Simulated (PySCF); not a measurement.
# C₄H₁₃AlN₂: runs on many settings

Aim: see how C₄H₁₃AlN₂ (`C=[N][AlH2-][N+](C)(C)C`) answers to the choice of functional, basis, grid and SCF options.

Computed with PySCF 2.14.0, with density-fitted response routines of our own, on a single molecule, in the gas phase or a continuum. Atoms count from 0, in the outputs and in this text.

## Step 1: The starting structure

20 atoms, charge 0, multiplicity 1; geometry from: GFN2-xTB.

Bonds of the start (Å): C0–N1 1.24, N1–Al2 1.79, Al2–N3 2.06, N3–C4 1.45, N3–C5 1.45, N3–C6 1.45, C0–H7 1.10, C0–H8 1.10, Al2–H9 1.56, Al2–H10 1.56, C4–H11 1.09, C4–H12 1.10, C4–H13 1.09, C5–H14 1.09, C5–H15 1.09, C5–H16 1.10, C6–H17 1.09, C6–H18 1.10, C6–H19 1.09.

## Step 2: Nuclear shieldings: PW91/pcSseg-1

What the job is given:

```
{"job": {"kind": "nmr", "xc": "PW91", "basis": "pcSseg-1", "pop": true, "scf": {"guess": "sap"}}, "charge": 0, "multiplicity": 1}
C      2.810151     1.185060     1.341802
N      1.991942     0.371269     0.875206
Al     1.116079    -1.063470     0.259363
N     -0.674292    -0.188447    -0.252650
C     -0.435489     0.825101    -1.263470
C     -1.277758     0.389955     0.933633
C     -1.518802    -1.243234    -0.785435
H      3.499252     1.763678     0.712347
H      2.887946     1.404956     2.414776
H      0.576067    -2.091569     1.305093
H      1.516150    -1.608521    -1.149768
H      0.094158     0.367913    -2.098874
H     -1.368802     1.273129    -1.622290
H      0.202601     1.600369    -0.843216
H     -0.628016     1.175777     1.314549
H     -1.356472    -0.382644     1.698107
H     -2.270988     0.803985     0.727405
H     -1.016707    -1.702700    -1.636029
H     -2.496528    -0.862810    -1.100606
H     -1.655639    -2.007116    -0.021141
```

With the program's defaults for keys left out, this is: GIAO PW91/pcSseg-1 NMR shielding, non-relativistic, gas phase.

The run is started by

```console
$ OMP_NUM_THREADS=1 python probes_run.py task.json out
```

The driver reads the jobs from task.json and runs them one after another.

Standard output:

```text
final grid: 148544 points
cycle   1  E = -404.7411888080  dE =  9.332e+01  |g| = 8.567e+00  |ddm| = 6.666e+01
cycle   2  E = -264.0272771744  dE =  1.407e+02  |g| = 2.160e+01  |ddm| = 6.911e+01
cycle   3  E = -374.2693465769  dE = -1.102e+02  |g| = 1.608e+01  |ddm| = 1.119e+01
cycle   4  E = -425.1519762517  dE = -5.088e+01  |g| = 1.323e+01  |ddm| = 6.325e+00
cycle   5  E = -363.7437316689  dE =  6.141e+01  |g| = 1.427e+01  |ddm| = 8.722e+00
cycle   6  E = -434.7921714281  dE = -7.105e+01  |g| = 1.170e+01  |ddm| = 8.412e+00
cycle   7  E = -438.6387123917  dE = -3.847e+00  |g| = 1.121e+01  |ddm| = 5.808e+00
cycle   8  E = -440.2895957188  dE = -1.651e+00  |g| = 1.069e+01  |ddm| = 7.307e+00
cycle   9  E = -446.1522266959  dE = -5.863e+00  |g| = 1.069e+01  |ddm| = 8.287e+00
cycle  10  E = -241.5416735412  dE =  2.046e+02  |g| = 2.349e+01  |ddm| = 4.885e+01
cycle  11  E = -363.6837460087  dE = -1.221e+02  |g| = 1.437e+01  |ddm| = 4.478e+01
cycle  12  E = -452.0195313474  dE = -8.834e+01  |g| = 1.094e+01  |ddm| = 2.739e+01
cycle  13  E = -511.5383967103  dE = -5.952e+01  |g| = 1.356e+00  |ddm| = 2.346e+01
cycle  14  E = -510.4522393101  dE =  1.086e+00  |g| = 2.439e+00  |ddm| = 4.436e+00
cycle  15  E = -511.9315728848  dE = -1.479e+00  |g| = 4.771e-01  |ddm| = 3.543e+00
cycle  16  E = -511.9760838162  dE = -4.451e-02  |g| = 2.809e-01  |ddm| = 9.618e-01
cycle  17  E = -511.9920542802  dE = -1.597e-02  |g| = 1.225e-01  |ddm| = 3.866e-01
cycle  18  E = -511.9950351582  dE = -2.981e-03  |g| = 3.847e-02  |ddm| = 1.187e-01
cycle  19  E = -511.9953242354  dE = -2.891e-04  |g| = 1.213e-02  |ddm| = 3.520e-02
cycle  20  E = -511.9953577531  dE = -3.352e-05  |g| = 1.860e-03  |ddm| = 1.089e-02
cycle  21  E = -511.9953585467  dE = -7.936e-07  |g| = 3.809e-04  |ddm| = 1.839e-03
cycle  22  E = -511.9953585697  dE = -2.304e-08  |g| = 2.297e-04  |ddm| = 5.823e-04
cycle  23  E = -511.9953585831  dE = -1.344e-08  |g| = 3.400e-05  |ddm| = 2.409e-04
cycle  24  E = -511.9953585834  dE = -2.864e-10  |g| = 9.363e-06  |ddm| = 4.647e-05
converged SCF energy = -511.9953585834

GIAO shielding tensors (ppm)
atom      isotropic    diamagn.    paramagn.     s11        s22        s33       span
  0 C        8.158     252.464    -244.305    -70.288    -17.855    112.618    182.907
  1 N     -239.628     331.882    -571.510   -823.587   -205.493    310.195   1133.782
  2 Al     416.384     799.048    -382.664    345.514    424.551    479.087    133.574
  3 N      217.370     321.025    -103.656    195.194    225.518    231.397     36.203
  4 C      132.585     249.644    -117.059    108.684    109.631    179.439     70.756
  5 C      132.603     249.468    -116.865    108.952    109.283    179.574     70.622
  6 C      133.978     248.082    -114.104    109.274    109.399    183.262     73.987
  7 H       21.229      29.174      -7.945     19.502     20.570     23.613      4.111
  8 H       21.229      28.912      -7.682     19.523     20.537     23.629      4.106
  9 H       26.871      31.982      -5.111     24.047     25.299     31.266      7.218
 10 H       26.880      31.982      -5.102     24.058     25.288     31.294      7.236
 11 H       28.631      31.843      -3.212     24.445     26.580     34.867     10.422
 12 H       29.699      31.206      -1.507     26.567     27.137     35.392      8.824
 13 H       28.932      32.756      -3.825     24.257     27.656     34.883     10.626
 14 H       28.970      32.638      -3.667     24.303     27.669     34.939     10.636
 15 H       28.626      31.710      -3.084     24.436     26.590     34.851     10.414
 16 H       29.692      31.081      -1.389     26.555     27.127     35.395      8.840
 17 H       28.512      30.703      -2.191     24.724     26.411     34.400      9.676
 18 H       29.654      29.971      -0.316     26.730     27.135     35.098      8.369
 19 H       28.544      30.674      -2.130     24.800     26.405     34.428      9.627
```

Wall time 4.4 min (1 thread, shared host).

The references, computed at this level on geometries of the same kind, shield at (ppm): 1H TMS 31.65, 13C TMS 181.5, 15N NH3 266.9. Their shielding less the atom's gives the shift. The references are single molecules in the gas phase, so shifts against H2O, NH3, PH3, H3PO4 or CFCl3 are not on the usual liquid scales and can be off by tens of ppm. Atoms listed in one row are averaged.

```csv
atoms,environment,σ (ppm),δ (ppm)
C0,C=N carbon,8.2,173.3
"C4, C5, C6",methyl carbon bonded to N,133.1,48.4
H7,hydrogen on a C=N carbon,21.23,10.42
H8,hydrogen on a C=N carbon,21.23,10.42
"H9, H10",hydrogen on an aluminium bonded to 2 N,26.88,4.78
"H11, H12, H13, H14, H15 and 4 more",hydrogen on a methyl carbon bonded to N,29.03,2.62
N1,imine nitrogen,-239.6,506.6
N3,donor nitrogen of a Lewis adduct,217.4,49.6
Al2,"aluminium bonded to 2 N, 2 H",416.4,–
```

Charges from the same density, by scheme (e):

```csv
atoms,Mulliken,IAO,Hirshfeld,ESP fit
C0,0.08,-0.07,0.01,0.38
N1,-0.60,-0.54,-0.28,-0.69
Al2,0.71,0.64,0.32,0.84
N3,-0.73,-0.16,0.00,0.04
"C4, C5, C6",-0.04,-0.31,-0.04,-0.42
```

Mayer bond orders: C0–N1 2.01, N1–Al2 0.87, Al2–N3 0.37, N3–C4 0.92, N3–C5 0.93, N3–C6 0.93.

Orbitals, density, ELF and potential are computed afterwards from the orbital file.

Frontier orbitals at PW91/pcSseg-1, with the share of their density that lies nearest to each atom:

```csv
orbital,energy (eV),lies on
HOMO,-4.05,"N1 64 %; H7, H8 about 10 % each"
LUMO,-1.47,C0 34 %; N1 29 %; Al2 8 %
```

ELF in a plane through or near 6 of the atoms.

Ten even steps from ' ' (0.00) to '@' (1.00):
```
                                                        
                                                        
                                                        
                                                        
                                                        
                                                        
              ..::                                      
            ::--==--          ..      ::++--            
          --++++**++--      --**==....@@@@@@::          
        ..++::--%%****--  ==##==##****@@@@@@++          
        ..++....%%==##**..##@@==%%**::@@@@@@--          
        ..--**####==%%--::  ####++--..==--..            
          ::++**++##**..##**  ....++##==..              
          ..----::--....%%==      --==::                
                          ..::..                        
                      ..::::::..                        
                        ....                            
                                                        
                                                        
                                                        
```
The map spans 13.0 Å across and 9.5 Å up, centred on the molecule. Atoms in the plane (x, y in Å): C0 (-3.3, 0.0), N1 (-2.2, -0.4), Al2 (-0.7, -1.4), N3 (0.8, 0.1), C6 (2.1, -0.6), H18 (2.9, 0.2).

On the surface of density 0.002 e/bohr³ the electrostatic potential runs from -1.29 to 1.18 V.

## Step 3: NMR shieldings: LDA/IGLO-II

Same as in step 2 but for these lines:

```diff
@@ -1,2 +1,2 @@
-{"job": {"kind": "nmr", "xc": "PW91", "basis": "pcSseg-1", "pop": true, "scf": {"guess": "sap"}}, "charge": 0, "multiplicity": 1}
+{"job": {"kind": "nmr", "xc": "LDA", "basis": "IGLO-II", "pop": false, "grid": 4, "scf": {"level_shift": 0.3}}, "charge": 0, "multiplicity": 1}
 C      2.810151     1.185060     1.341802
```

Level: GIAO LDA/IGLO-II NMR shielding, non-relativistic, gas phase.

Standard output:

```text
final grid: 403080 points
cycle   1  E = -508.6741466918  dE =  3.490e-01  |g| = 6.698e-01  |ddm| = 3.114e+00
cycle   2  E = -508.6421905031  dE =  3.196e-02  |g| = 8.466e-01  |ddm| = 1.108e+00
cycle   3  E = -508.7644066097  dE = -1.222e-01  |g| = 2.678e-01  |ddm| = 3.166e-01
cycle   4  E = -508.7804639652  dE = -1.606e-02  |g| = 6.376e-02  |ddm| = 1.833e-01
cycle   5  E = -508.7815943135  dE = -1.130e-03  |g| = 1.268e-02  |ddm| = 6.080e-02
cycle   6  E = -508.7816571635  dE = -6.285e-05  |g| = 4.418e-03  |ddm| = 2.055e-02
cycle   7  E = -508.7816646249  dE = -7.461e-06  |g| = 1.680e-03  |ddm| = 7.951e-03
cycle   8  E = -508.7816658280  dE = -1.203e-06  |g| = 7.080e-04  |ddm| = 2.891e-03
cycle   9  E = -508.7816660726  dE = -2.445e-07  |g| = 2.814e-04  |ddm| = 1.322e-03
cycle  10  E = -508.7816661245  dE = -5.189e-08  |g| = 1.475e-04  |ddm| = 6.317e-04
cycle  11  E = -508.7816661387  dE = -1.424e-08  |g| = 9.185e-05  |ddm| = 3.308e-04
cycle  12  E = -508.7816661434  dE = -4.686e-09  |g| = 5.278e-05  |ddm| = 1.799e-04
cycle  13  E = -508.7816661450  dE = -1.585e-09  |g| = 2.066e-05  |ddm| = 1.036e-04
cycle  14  E = -508.7816661454  dE = -3.922e-10  |g| = 1.292e-05  |ddm| = 6.203e-05
level shift removed, Fock matrix diagonalised once more
converged SCF energy = -508.7816661454

GIAO shielding tensors (ppm)
atom      isotropic    diamagn.    paramagn.     s11        s22        s33       span
  0 C       -1.193     250.885    -252.078    -70.755    -49.342    116.518    187.272
  1 N     -270.588     328.207    -598.795   -904.957   -214.033    307.225   1212.182
  2 Al     394.633     799.265    -404.632    315.830    406.732    461.338    145.508
  3 N      220.143     312.194     -92.051    198.075    227.835    234.519     36.445
  4 C      132.907     245.828    -112.921    107.352    108.258    183.111     75.758
  5 C      132.915     245.683    -112.769    106.900    108.592    183.251     76.351
  6 C      134.459     244.573    -110.114    106.845    108.927    187.604     80.759
  7 H       21.062      29.117      -8.055     19.400     20.701     23.084      3.684
  8 H       21.061      28.879      -7.818     19.400     20.671     23.110      3.711
  9 H       25.958      30.406      -4.448     23.253     24.396     30.226      6.972
 10 H       25.969      30.400      -4.432     23.266     24.386     30.254      6.989
 11 H       28.575      31.039      -2.463     24.335     26.567     34.824     10.489
 12 H       29.614      30.929      -1.315     26.525     27.130     35.188      8.664
 13 H       28.912      31.472      -2.560     24.208     27.665     34.861     10.653
 14 H       28.952      31.375      -2.423     24.254     27.681     34.922     10.669
 15 H       28.572      30.981      -2.409     24.330     26.576     34.810     10.480
 16 H       29.607      30.825      -1.219     26.511     27.116     35.193      8.682
 17 H       28.404      30.117      -1.713     24.607     26.354     34.251      9.644
 18 H       29.574      30.002      -0.427     26.732     27.136     34.856      8.124
 19 H       28.434      30.150      -1.716     24.678     26.353     34.271      9.593
```

Run time: 3.1 min. Hardware: 1 thread, shared host.

Key values: δ C0 184.9, C4 50.3, N1 541.4, N3 50.7, H8 10.58, H7 10.58 ppm (means over like atoms).

(Part 1 of 3 ends here.)
